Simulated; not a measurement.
# Ag2ClF (ordered alloy on rocksalt lattice): independent-particle optics

How does Ag2ClF (ordered alloy on rocksalt lattice) absorb light if electrons and holes don't interact? The runs, in order: optics with PBE on 6×6×6; optics with r2SCAN on 6×6×6.

Computed with an electronic-structure code (plane waves, PAW; no local fields, no excitons, unless a step's input says otherwise).

3 further runs of the same task are left out: 3 that didn't finish.

**1. The starting structure**

Symmetry: R-3m, No. 166, trigonal system. Conventional cell: a = 3.887 Å, b = 3.887 Å, c = 15.985 Å, α = 90.00°, β = 90.00°, γ = 120.00°. Around F (site symmetry -3m) lie 6 Ag at 2.49 Å. Around Cl (site symmetry -3m) lie 6 Ag at 2.75 Å. Around Ag (site symmetry 3m) lie 3 F at 2.49 Å and 3 Cl at 2.75 Å.

Structure file:

```cif
data_structure
_symmetry_space_group_name_H-M 'R-3m:H'
_symmetry_Int_Tables_number 166
_cell_length_a 3.8866
_cell_length_b 3.8866
_cell_length_c 15.9849
_cell_angle_alpha 90.000
_cell_angle_beta 90.000
_cell_angle_gamma 120.000
_cell_volume 209.12
loop_
_atom_site_label
_atom_site_type_symbol
_atom_site_symmetry_multiplicity
_atom_site_Wyckoff_symbol
_atom_site_fract_x
_atom_site_fract_y
_atom_site_fract_z
_atom_site_occupancy
F1 F 3 a 0.00000 0.00000 0.00000 1
Cl1 Cl 3 b 0.66667 0.33333 0.83333 1
Ag1 Ag 6 c 0.33333 0.66667 0.93231 1
```

The cell was relaxed beforehand with r2SCAN; those runs aren't shown.

**2. Optics, PBE**

input.yaml

```yaml
crystal:
  lattice:
    - [1.943322586, 1.1219778181, 5.3283098872]
    - [-1.943322586, 1.1219778181, 5.3283098872]
    - [0.0, -2.2439556363, 5.3283098872]
  atoms:
    - { symbol: F, position: [1.0, 0.0, 0.0] }
    - { symbol: Cl, position: [0.5, 0.5, 0.5] }
    - { symbol: Ag, position: [0.2656404801, 0.2656404801, 0.2656404801] }
    - { symbol: Ag, position: [0.7343595199, 0.7343595199, 0.7343595199] }
kpoints:
  mp_grid: { grid: [6, 6, 6] }
hamiltonian:
  xc: pbe
scf:
  occupations: { method: fermi_dirac, width: 0.02 }
output:
  optics:
    e_range: [0, 12]
    de: 0.05
    sigma: 0.1
    bands: { spectra_wanted_up_to: 12 }
```

Command:

```sh
> dft run input.yaml --threads 4 --pin off --max-ram 3686MiB --backend cpu --events-out ev --progress --plain --runs-dir out
```

The log of the run:

```text
Warning: RAYON_NUM_THREADS=4 ignored (pool sized by the plan → 4); use --threads N
basis.fft_grid_basis auto: the FFT boxes are laid along the combinations [[1, 0, -1], [0, 1, -1], [0, 0, 1]] of the cell's own vectors, 3.887, 3.887 and 5.782 Å long. The dense box has 27×27×40 points. Along the cell's own vectors, as sized, it would have 40×40×40, 2.19 times as many. Of the 12 symmetry operations that the crystal satisfies within crystal.symmetry.tolerance (time reversal apart; of a slab, those that keep its plane) the dense box along the cell's own vectors carries 12, and the one as laid loses 8 of those. basis.fft_grid_basis: typed keeps the cell's own vectors: state it where this run's energies or levels are differenced outside the engine with another run's, or held beside a run that keeps those vectors.
Engine: dft, aarch64-unknown-linux-gnu
Pseudopotentials: kind: paw
Pseudopotential: F, paw, valence charge 7, recommended cutoff 420 eV (normal), F.paw
Pseudopotential: Cl, paw, valence charge 7, recommended cutoff 420 eV (normal), Cl.paw
Pseudopotential: Ag, paw, valence charge 19, recommended cutoff 420 eV (normal), Ag.paw
Functional definition: PBE
  parameter kappa = 0.804
  parameter beta = 0.06672455060314922
  exchange = pbe_x(kappa = kappa, mu = beta*pi^2/3)
  correlation = pbe_c(beta = beta)
Crystal: 4 atoms, lattice volume = 69.706 Å³
Basis set: ecut = 420 eV, 1385 PW (Γ), FFT grids on a1−a3, a2−a3, a3
Bands: 32, of which v1, the nominal top of the filled ones, is band 26 counted from 1 (25 counted from 0)
Symmetry: 12 space group operations
Space group: R-3m (ITA 166), of the structure as read, at distance tolerance 4.1e-5 Å
k-points: 32 of 216
Non-local potential: F, projectors of the file, l = 0: 2, l = 1: 2, l = 2: 1
Non-local potential: Cl, projectors of the file, l = 0: 2, l = 1: 2, l = 2: 2
Non-local potential: Ag, projectors of the file, l = 0: 3, l = 1: 2, l = 2: 2, l = 3: 1
PAW form: soft (Blöchl's): semilocal exchange-correlation on the pseudo side does not see the compensation charge
PAW one-centre angular grid: F, 110 points (default); XC on 64 Gauss nodes
PAW one-centre angular grid: Cl, 110 points (default); XC on 64 Gauss nodes
PAW one-centre angular grid: Ag, 590 points (default); XC on 64 Gauss nodes
Initial density: superposition of atomic densities (neutral atoms: chi_scale 0, normalization atom), corrected by the library's trained network
Initial wavefunctions: pseudopotential atomic-orbital guess
Functional: x = pbe(κ = 0.804, μ = 0.2195149727645171), c = pbe(β = 0.06672455060314922)
SCF iter   1: F=—  HF=-17068.867943 eV  |F-HF|=—  |Δ(HF+E_count)|=         —  Δρ=2.38e-3  dr2=3.79e-3  ethr=1.77e-3  ⟨swp⟩=5.5  Hψ=3937  notcnv=0
preconditioner: auto → Resta (q_TF=auto, 2.598 Å⁻¹)  ε∞=6.7  [insulator: Δε(μ)=0.370 eV  Ē_g=11.225 eV  σ=0.020 eV  W_gap=0.74  n_scr=22 (ndim 8)  ℏωp=26.7 eV  f_vac=0.027  D(μ)=0.39/eV (n_scr^D=0)  ε∞_Penn≈6.7]
SCF iter   2: F=—  HF=-17068.868715 eV  |F-HF|=—  |Δ(HF+E_count)|=   7.72e-4  Δρ=1.22e-3  dr2=4.84e-4  ethr=7.29e-6  ⟨swp⟩=2.0  Hψ=1995  notcnv=0  defer=47
SCF iter   3: F=—  HF=-17068.868742 eV  |F-HF|=—  |Δ(HF+E_count)|=   2.75e-5  Δρ=4.87e-4  dr2=1.52e-4  ethr=9.31e-7  ⟨swp⟩=2.0  Hψ=1413  notcnv=0  defer=47
SCF iter   4: F=—  HF=-17068.868769 eV  |F-HF|=—  |Δ(HF+E_count)|=   2.72e-5  Δρ=1.10e-4  dr2=8.87e-6  ethr=2.92e-7  ⟨swp⟩=2.0  Hψ=1445  notcnv=0  defer=47
SCF iter   5: F=—  HF=-17068.868774 eV  |F-HF|=—  |Δ(HF+E_count)|=   5.01e-6  Δρ=3.15e-5  dr2=5.37e-7  ethr=1.70e-8  ⟨swp⟩=2.0  Hψ=1504  notcnv=0  defer=47
SCF iter   6: F=—  HF=-17068.868780 eV  |F-HF|=—  |Δ(HF+E_count)|=   5.63e-6  Δρ=1.47e-5  dr2=1.26e-7  ethr=1.03e-9  ⟨swp⟩=2.0  Hψ=1743  notcnv=0  defer=47
SCF iter   7: F=—  HF=-17068.868780 eV  |F-HF|=—  |Δ(HF+E_count)|=   1.33e-8  Δρ=3.49e-6  dr2=1.12e-8  ethr=2.43e-10  ⟨swp⟩=2.0  Hψ=1745  notcnv=0  defer=47
SCF iter   8: F=—  HF=-17068.868780 eV  |F-HF|=—  |Δ(HF+E_count)|=   4.86e-9  Δρ=8.89e-7  dr2=1.20e-9  ethr=2.16e-11  ⟨swp⟩=2.0  Hψ=1448  notcnv=0  defer=47
SCF iter   9: F=—  HF=-17068.868780 eV  |F-HF|=—  |Δ(HF+E_count)|=  3.78e-10  Δρ=2.70e-7  dr2=6.12e-11  ethr=2.31e-12  ⟨swp⟩=2.0  Hψ=1521  notcnv=0  defer=47
SCF iter  10: F=-17068.868780 eV  HF=-17068.868780 eV  |F-HF|=7.28e-12  |Δ(HF+E_count)|=  4.37e-11  Δρ=8.02e-8  dr2=2.83e-12  ethr=1.00e-12  ⟨swp⟩=6.9  Hψ=3210  notcnv=0
SCF 1 converged in 10 iterations: F = -17068.868780 eV  dr2 = 2.83e-12
NSCF: frozen V_eff on 32 k-points
Optics k sum: 0 of 32 k-points
[...]
WARN: output.optics: on 6 of the rows wanted, those up to 12.000 eV, the energy-loss function is not bounded in the bands left out, and is left empty along some axis. In full: what the bands over the 47 summed would add to eps1, eps2 and the energy-loss function is held between a lower and an upper bound (11 Lanczos steps). eps1, eps2 and their loss function (loss_summed_bands) are given on every row as the summed bands alone make them. Along an axis, on a row where the two bounds hold the loss function to about 1 % of the greater of itself and 0.5 % of |1/eps|, its cell (loss_completed) is given, with the completed eps1 and eps2 that it is formed of (a cell that is left empty reads nan in the table and null in the record). The two bounds hold it so along every axis on 234 of the 240 rows up to 12.000 eV; on the other 6, the lowest at 0.050 eV, those cells are left empty along some axis; the steps ended with no row wanted left that a further step could bound, as where the summed bands' own error is too great, or, of a sum inside the cells of its k-points, where these part, or are assumed to part, too far in what the bands left out add (a denser output.optics.nscf_kmesh narrows that). The run works to bound the rows up to 12.000 eV and no higher ones: a peak of the loss function over that energy may be left empty with no warning. To have the run work for it, set output.optics.bands.spectra_wanted_up_to to a higher energy. perfect_screening_sum, loss_f_sum_n_eff and, beside carriers, perfect_screening_limit are those of loss_summed_bands: over the bounded function the two sums would run over rows that are not all bounded, and lack what the bands left out lay past the top of the energy grid. Bounded is said of the bands left out alone, which are those that the basis at basis.ecutwfc holds: it says nothing of that cutoff, of the k-point mesh, of what the sum inside its cells errs by (eps2_relative_error), of the factors of all_electron_strengths, nor of how far the SCF is converged. The bands left out are taken at the k-points, and what their mean over the points' cells stands off that by is in neither bound: the run's estimate of it, which the test of a row counts in, is 0.05 % of |eps| at the most among the values given; where the mean stood off by over 0.5 % the points' spread read 0.1 to 3 times that
SCF converged after 10 iterations
Free energy (F): -17068.868780 eV
Harris-Foulkes:  -17068.868780 eV  (|F-HF|=7.28e-12)
Internal energy: -17068.868204 eV  (E = F + TS)
E sigma→0 (E₀):  -17068.868492 eV
Entropy (-TS):   -0.000576 eV (-0.144 meV/atom)
Fermi energy:    9.152068 eV
--- Per-component energies (eV) ---
  E_band       = -676.626317
  E_kinetic    = 1423.688532
  E_local      = -6440.388057  (includes V_loc(G=0)·N_el)
  E_nonlocal   = 270.377813
  E_hartree    = 2827.376040
  E_xc         = -552.849985
  E_vxc        = -688.870088  (∫ρ·V_xc dr)
  E_paw        = -8670.513979  (= ΣΔE_a)
  E_vpaw       = -896.189305  (= ΣTr[D̂ρ^β])
  E_aug_tail   = 0.002689  (compensation charges beyond the density's cutoff)
  E_ewald      = -5926.561258
  E_smearing   = -0.000576  (= −TS)
  E_closure    = 0.000000  (closes the sum)
  Σ components = -17068.868780   (vs F -17068.868780, Δ=0.00e0)
--- Band table (eV; the first three rows and the last of 32) ---
  k-point 0: bands = ["-80.4507", "-80.4479", "-44.0350", "-44.0103", "-43.9747", "-43.9747", "-43.9641", "-43.9641", "-12.8435", "-5.8427", "3.9184", "4.3077", "4.3077", "6.3855", "6.3855", "6.4493", "6.4493", "6.6033", "7.1441", "7.1455", "7.1455", "7.5765", "7.5765", "7.5798", "8.9736", "9.1314", "9.1314", "13.8036", "16.9492", "17.4841", "17.4841", "20.9827"]
  k-point 1: bands = ["-80.4505", "-80.4480", "-44.0337", "-44.0123", "-43.9751", "-43.9743", "-43.9649", "-43.9639", "-12.8343", "-5.7870", "4.1039", "4.3916", "4.4691", "5.4128", "5.8830", "6.0378", "6.7113", "6.8316", "7.1943", "7.2615", "7.4202", "7.5462", "7.6093", "7.8018", "8.5110", "8.9935", "10.0578", "14.6792", "15.4489", "17.9136", "18.0959", "19.7929"]
  k-point 2: bands = ["-80.4500", "-80.4484", "-44.0303", "-44.0170", "-43.9760", "-43.9736", "-43.9666", "-43.9637", "-12.8164", "-5.6683", "4.2429", "4.5726", "4.7272", "4.8954", "5.4858", "5.4930", "6.7200", "6.9441", "7.1492", "7.3306", "7.3567", "7.4831", "7.7552", "7.8301", "8.1776", "8.7512", "11.9165", "14.2181", "16.1772", "17.3511", "18.1545", "18.4561"]
  k-point 31: bands = ["-80.4506", "-80.4479", "-44.0333", "-44.0120", "-43.9744", "-43.9744", "-43.9643", "-43.9643", "-12.8413", "-5.8454", "4.5584", "4.5584", "4.7878", "4.9467", "5.5999", "5.5999", "6.6256", "6.6256", "7.1698", "7.3007", "7.3270", "7.3270", "8.1070", "8.1070", "8.6721", "8.6721", "11.2345", "12.3327", "18.8578", "18.8578", "19.0382", "19.9682"]
```

Wall time 73 s (4 threads of Arm Neoverse V2, shared host); peak memory 0.87 GiB.

optics.tsv begins:

```
# eps2_relative_error = 0.0008
# drude_weight_relative_error = 0.0235
# drude_damping_ev = 0e0
# drude_plasma_energy_squared_ev2(xx yy zz xy xz yz) = 0.294901 0.294901 0.318496 -0.000000 0.000000 -0.000000
# drude_plasma_energy_ev(xx yy zz) = 0.543048 0.543048 0.564355
# f_sum_n_eff(xx yy zz) = 17.753105 17.753105 17.910520 of n_electrons = 52.000000
# n_bands = 47
# n_bands_set_by = photon_energy
# valid_up_to_ev = 22.371842
```

The dielectric function from optics.tsv (yy equals xx), one row in 6 (narrow peaks fall between the rows):

```tsv
E (eV)	ε₂ xx	ε₂ zz	ε₁ xx	ε₁ zz
0.05	1.20	0.82	-111.52	-121.08
0.35	0.03	0.02	2.76	2.89
0.65	0.02	0.02	4.63	4.89
0.95	0.03	0.02	5.14	5.47
1.25	0.04	0.02	5.48	5.94
1.55	0.07	0.15	5.91	6.73
1.85	0.45	1.57	6.79	7.81
2.15	1.59	2.75	6.76	6.65
2.45	2.18	2.94	6.49	6.03
2.75	2.77	3.27	5.93	5.60
3.05	2.84	3.30	5.45	5.06
3.35	2.60	3.24	5.23	4.86
3.65	2.92	4.01	5.83	4.61
3.95	3.83	3.45	5.16	3.57
4.25	4.13	3.05	5.23	3.67
4.55	4.43	2.83	3.90	3.63
4.85	4.24	2.99	3.78	3.63
5.15	4.25	2.93	2.85	3.40
5.45	3.75	2.72	2.75	3.89
5.75	3.68	3.59	2.40	3.57
6.05	2.91	3.41	2.17	3.13
6.35	2.82	3.03	2.88	2.90
6.65	3.15	3.18	3.13	3.51
6.95	3.94	3.84	2.74	2.95
7.25	3.59	3.15	2.01	2.60
7.55	3.21	3.69	2.31	3.45
7.85	3.69	4.15	2.27	2.70
8.15	3.48	4.09	1.81	1.88
8.45	3.42	3.52	2.10	2.25
8.75	3.82	4.28	1.84	2.47
9.05	4.04	4.95	1.38	1.78
9.35	3.72	4.42	0.84	0.14
9.65	3.53	3.68	0.64	0.57
9.95	3.42	4.00	0.38	0.40
10.25	2.89	3.51	0.20	0.07
10.55	2.69	3.20	0.29	-0.27
10.85	2.65	2.63	0.19	-0.48
11.15	2.32	2.29	0.05	0.07
11.45	1.94	2.19	0.24	0.05
11.75	1.86	2.11	0.54	0.21
```

Tallest peaks of ε₂ (mean of the periodic axes): 4.1 at 4.40 eV, 4.0 at 5.00 eV, 4.4 at 9.15 eV.

[end of part 1 of 2]
